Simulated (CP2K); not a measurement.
# C2H9GeP (SMILES [CH3][GeH]([CH3])[PH2]) at IPEA1-xTB

Aim: the energy change on altering one bond length of C2H9GeP at IPEA1-xTB, from 2 runs. 

Program for the calculation: CP2K 2026.2.

1 further run of the same task is left out (set aside as unsound or not needed).

## (1) Starting point

C2H9GeP: 13 atoms, total charge 0, spin state singlet. As SMILES, `[CH3][GeH]([CH3])[PH2]`. The shape comes from a force field and isn't a relaxed structure. This is one conformer, not always the lowest.

Bond lengths: C1–Ge2 1.882 Å, Ge2–C3 1.914 Å, Ge2–P4 2.248 Å, C1–H5 1.154 Å, C1–H6 1.130 Å, C1–H7 1.128 Å, Ge2–H8 1.536 Å, C3–H9 1.085 Å, C3–H10 1.145 Å, C3–H11 1.127 Å, P4–H12 1.417 Å, P4–H13 1.404 Å. Some angles: C1–Ge2–C3 108.2°, C1–Ge2–P4 110.6°, C3–Ge2–P4 107.9°, C1–Ge2–H8 110.2°, C3–Ge2–H8 107.9°, P4–Ge2–H8 111.8°, Ge2–C1–H5 110.9°, Ge2–C1–H6 113.6°, Ge2–C1–H7 112.4°, Ge2–C3–H9 112.8°.

## (2) Energy and gradient at IPEA1-xTB

gas.inp reads:

```
&global
 project_name gas
 run_type ENERGY_FORCE
 print_level MEDIUM
&end global

&force_eval
 method QS
 &dft
  &qs
   method XTB
   eps_default 1.0E-10
   &xtb
    gfn_type TBLITE
    &tblite
     method IPEA1
    &end tblite
    check_atomic_charges F
   &end xtb
  &end qs
  &poisson
   periodic NONE
   poisson_solver ANALYTIC
  &end poisson
  &scf
   scf_guess ATOMIC
   eps_scf 1.0E-06
   max_scf 150
   added_mos 4
   &diagonalization
    algorithm STANDARD
   &end diagonalization
   &mixing
    method DIRECT_P_MIXING
    alpha 0.4
   &end mixing
   &smear ON
    method FERMI_DIRAC
    electronic_temperature [K] 300
   &end smear
  &end scf
  &print
   &moments
    periodic F
    reference COM
    max_moment 1
   &end moments
   &mo ON
    energies T
    occupation_numbers T
    ndigits 6
    &each
     qs_scf 0
    &end each
    add_last NUMERIC
   &end mo
   &hirshfeld OFF
   &end hirshfeld
  &end print
 &end dft
 &subsys
  &cell
   abc 14.3 14.3 14
   periodic NONE
  &end cell
  &coord
   SCALED T
   C    0.42834965   0.60007692   0.42341786
   Ge   0.48400699   0.48281818   0.44557500
   C    0.61578322   0.50119580   0.46063214
   P    0.42891608   0.41901399   0.58108929
   H    0.34871329   0.59255245   0.41227500
   H    0.43802098   0.65124476   0.48414643
   H    0.45641259   0.63506993   0.35714643
   H    0.46886014   0.41834266   0.35923214
   H    0.64783217   0.53395105   0.39887500
   H    0.63097902   0.54832867   0.52486071
   H    0.65128671   0.43259441   0.47651071
   H    0.49829371   0.34875524   0.58979643
   H    0.46706294   0.48626573   0.64285357
  &end coord
 &end subsys
 &print
  &forces ON
  &end forces
 &end print
&end force_eval
```

Started as:

```sh
$ OMP_NUM_THREADS=1 cp2k.psmp -i gas.inp -o gas.out
```

What it wrote:

```text
CP2K| version string:                                       CP2K version 2026.2
[...]
 GLOBAL| Method name                                                        CP2K
[...]
 GLOBAL| Run type                                                   ENERGY_FORCE
[...]
                             - Atoms:                                         13
[...]
                             - Spherical basis functions:                     46
[...]
 Number of electrons:                                                         26
[...]
  *** SCF run converged in    15 steps ***
[...]
  Fermi energy:                                                -0.26405010607735
[...]
 TB_DIPOLE| Moment [Debye]          0.74946045       1.14000775       0.96398507
 TB_DIPOLE| Derivative [a.u.]       0.00000000       0.00000000       0.00000000
[...]
 ENERGY| Total FORCE_EVAL ( QS ) energy [hartree]            -14.684239059105957
 FORCES| Atomic forces [hartree/bohr]
 FORCES|   Atom     x               y               z               |f|
 FORCES|      1 -4.98514841E-02  5.36700708E-02 -1.83240769E-02   7.55077397E-02
 FORCES|      2 -3.58096817E-03 -4.44601572E-02 -1.23684633E-02   4.62872314E-02
 FORCES|      3  3.69854572E-02 -4.17172277E-03  3.51022887E-02   5.11614893E-02
 FORCES|      4  1.66087712E-03 -1.52609186E-02  1.39286031E-02   2.07282448E-02
 FORCES|      5  3.24783080E-02  9.85899484E-03  4.13494521E-03   3.41926606E-02
 FORCES|      6 -2.30491519E-03 -1.37271083E-02 -1.43865439E-02   2.00179615E-02
 FORCES|      7 -9.04043874E-03 -6.14614589E-03  1.68301886E-02   2.00688786E-02
 FORCES|      8 -6.88809150E-04  8.71263845E-03  1.49167115E-02   1.72885167E-02
 FORCES|      9  1.00780317E-02  1.79114262E-03 -6.64302649E-03   1.22026520E-02
 FORCES|     10 -5.28635305E-03 -1.55355866E-02 -2.10037303E-02   2.66543930E-02
 FORCES|     11 -7.74954567E-04  1.89756099E-02 -5.87663040E-03   1.98798670E-02
 FORCES|     12 -1.04446921E-02  1.49265429E-02  2.64985115E-03   1.84096439E-02
 FORCES|     13  7.69941079E-04 -8.63336021E-03 -8.96011696E-03   1.24664114E-02
[...]
```

It took 0.91 s on 1 thread of Intel Xeon Platinum 8375C at 2.90GHz (Ice Lake), shared host; peak memory 0.19 GiB.

## (3) The distorted shape

calc.inp reads:

```
&GLOBAL
   PROJECT calc
   RUN_TYPE ENERGY_FORCE
   PRINT_LEVEL MEDIUM
&END

&FORCE_EVAL
   METHOD QS
   &DFT
      &QS
         METHOD XTB
         EPS_DEFAULT 1.0E-10
         &XTB
            GFN_TYPE TBLITE
            &TBLITE
               METHOD IPEA1
            &END
            CHECK_ATOMIC_CHARGES F
         &END
      &END
      &POISSON
         PERIODIC NONE
         POISSON_SOLVER ANALYTIC
      &END
      &SCF
         SCF_GUESS ATOMIC
         EPS_SCF 1.0E-06
         MAX_SCF 150
         ADDED_MOS 4
         &DIAGONALIZATION
            ALGORITHM STANDARD
         &END
         &MIXING
            METHOD DIRECT_P_MIXING
            ALPHA 0.4
         &END
         &SMEAR ON
            METHOD FERMI_DIRAC
            ELECTRONIC_TEMPERATURE [K] 300
         &END
      &END
      &PRINT
         &MOMENTS
            PERIODIC F
            REFERENCE COM
            MAX_MOMENT 1
         &END
         &MO ON
            ENERGIES T
            OCCUPATION_NUMBERS T
            NDIGITS 6
            &EACH
               QS_SCF 0
            &END
            ADD_LAST NUMERIC
         &END
         &HIRSHFELD OFF
         &END
      &END
   &END
   &SUBSYS
      &CELL
         ABC 14.3 14.9 14
         PERIODIC NONE
      &END
      &COORD
         SCALED T
         C    0.42834965   0.61627654   0.42341786
         Ge   0.48400699   0.50373963   0.44557500
         C    0.61578322   0.52137721   0.46063214
         P    0.42891608   0.44250473   0.58108929
         H    0.34871329   0.60905507   0.41227500
         H    0.43802098   0.66538393   0.48414643
         H    0.45641259   0.64986044   0.35714643
         H    0.46886014   0.44186044   0.35923214
         H    0.64783217   0.55281346   0.39887500
         H    0.63097902   0.56661211   0.52486071
         H    0.65128671   0.45553829   0.47651071
         H    0.53992175   0.33461607   0.59502093
         H    0.46706294   0.50704836   0.64285357
      &END
   &END
   &PRINT
      &FORCES ON
      &END
   &END
&END
```

Started as:

```sh
$ OMP_NUM_THREADS=1 cp2k.psmp -i calc.inp -o calc.out
```

What it wrote:

```text
CP2K| version string:                                       CP2K version 2026.2
[...]
 GLOBAL| Method name                                                        CP2K
[...]
 GLOBAL| Run type                                                   ENERGY_FORCE
[...]
                             - Atoms:                                         13
[...]
                             - Spherical basis functions:                     46
[...]
 Number of electrons:                                                         26
[...]
  *** SCF run converged in    17 steps ***
[...]
  Fermi energy:                                                -0.36121383756272
[...]
 TB_DIPOLE| Moment [Debye]          0.33085686       1.20596332       1.12945920
 TB_DIPOLE| Derivative [a.u.]       0.00000000       0.00000000       0.00000000
[...]
 ENERGY| Total FORCE_EVAL ( QS ) energy [hartree]            -14.582285746585219
 FORCES| Atomic forces [hartree/bohr]
 FORCES|   Atom     x               y               z               |f|
 FORCES|      1 -5.08284432E-02  5.53851383E-02 -1.80698288E-02   7.73147004E-02
 FORCES|      2  1.14066130E-04 -5.18677045E-02 -8.47584023E-03   5.25557955E-02
 FORCES|      3  3.65547220E-02 -3.70959065E-03  3.61161280E-02   5.15207091E-02
 FORCES|      4  2.75182746E-02 -3.60822021E-02  1.59679213E-02   4.81056676E-02
 FORCES|      5  3.32857280E-02  1.00180205E-02  4.13043040E-03   3.50051550E-02
 FORCES|      6 -2.40900662E-03 -1.41080182E-02 -1.49173440E-02   2.06728480E-02
 FORCES|      7 -9.23390176E-03 -7.63759099E-03  1.82219540E-02   2.18091115E-02
 FORCES|      8 -1.05768998E-03  9.02243065E-03  1.61862345E-02   1.85611732E-02
 FORCES|      9  8.91682418E-03  1.95628681E-03 -6.65061865E-03   1.12945801E-02
 FORCES|     10 -5.02880947E-03 -1.57632709E-02 -2.12389175E-02   2.69232474E-02
 FORCES|     11 -1.77305230E-03  1.88636259E-02 -5.85603427E-03   1.98311178E-02
 FORCES|     12 -3.70355904E-02  4.44984358E-02 -5.65067922E-03   5.81693727E-02
 FORCES|     13  9.76878932E-04 -1.05755607E-02 -9.76340551E-03   1.44263947E-02
[...]
```

Run time: 0.93 s. Hardware: 1 thread of Intel Xeon Platinum 8375C at 2.90GHz (Ice Lake), shared host; peak memory 0.19 GiB.

## (4) Summary of results

At IPEA1-xTB:

| quantity | value |
| --- | --- |
| first shape: total energy | -14.68424 Eh |
| first shape: dipole moment (from atomic charges alone) | 1.67 D |
| first shape: HOMO energy | -11.47 eV |
| first shape: LUMO energy | -6.29 eV |
| first shape: HOMO–LUMO gap | 5.18 eV |
| first shape: largest force on an atom | 3.883 eV/Å |
| distorted shape: total energy | -14.58229 Eh |
| distorted shape: dipole moment (from atomic charges alone) | 1.69 D |
| distorted shape: HOMO energy | -11.62 eV |
| distorted shape: LUMO energy | -8.93 eV |
| distorted shape: HOMO–LUMO gap | 2.69 eV |
| distorted shape: largest force on an atom | 3.976 eV/Å |
| energy change with the P4–H12 bond stretched from 1.417 to 2.268 Å | 2.774 eV |

**Reading.** One bond (distorted shape) is far stretched, which a spin-restricted single reference describes badly. With the P4–H12 bond stretched from 1.417 to 2.268 Å the energy rises by 2.77 eV (64 kcal/mol). The first shape isn't relaxed at this level, so the change isn't measured from a minimum. A restricted reference can't describe the breaking bond well at this length. The largest force (first shape) is 3.88 eV/Å: the shape isn't a stationary point for this species at this level. The dipole (first shape) comes from point charges on the atoms alone, without atomic dipoles, so it is partial. The dipole (distorted shape) comes from point charges on the atoms alone, without atomic dipoles, so it is partial.
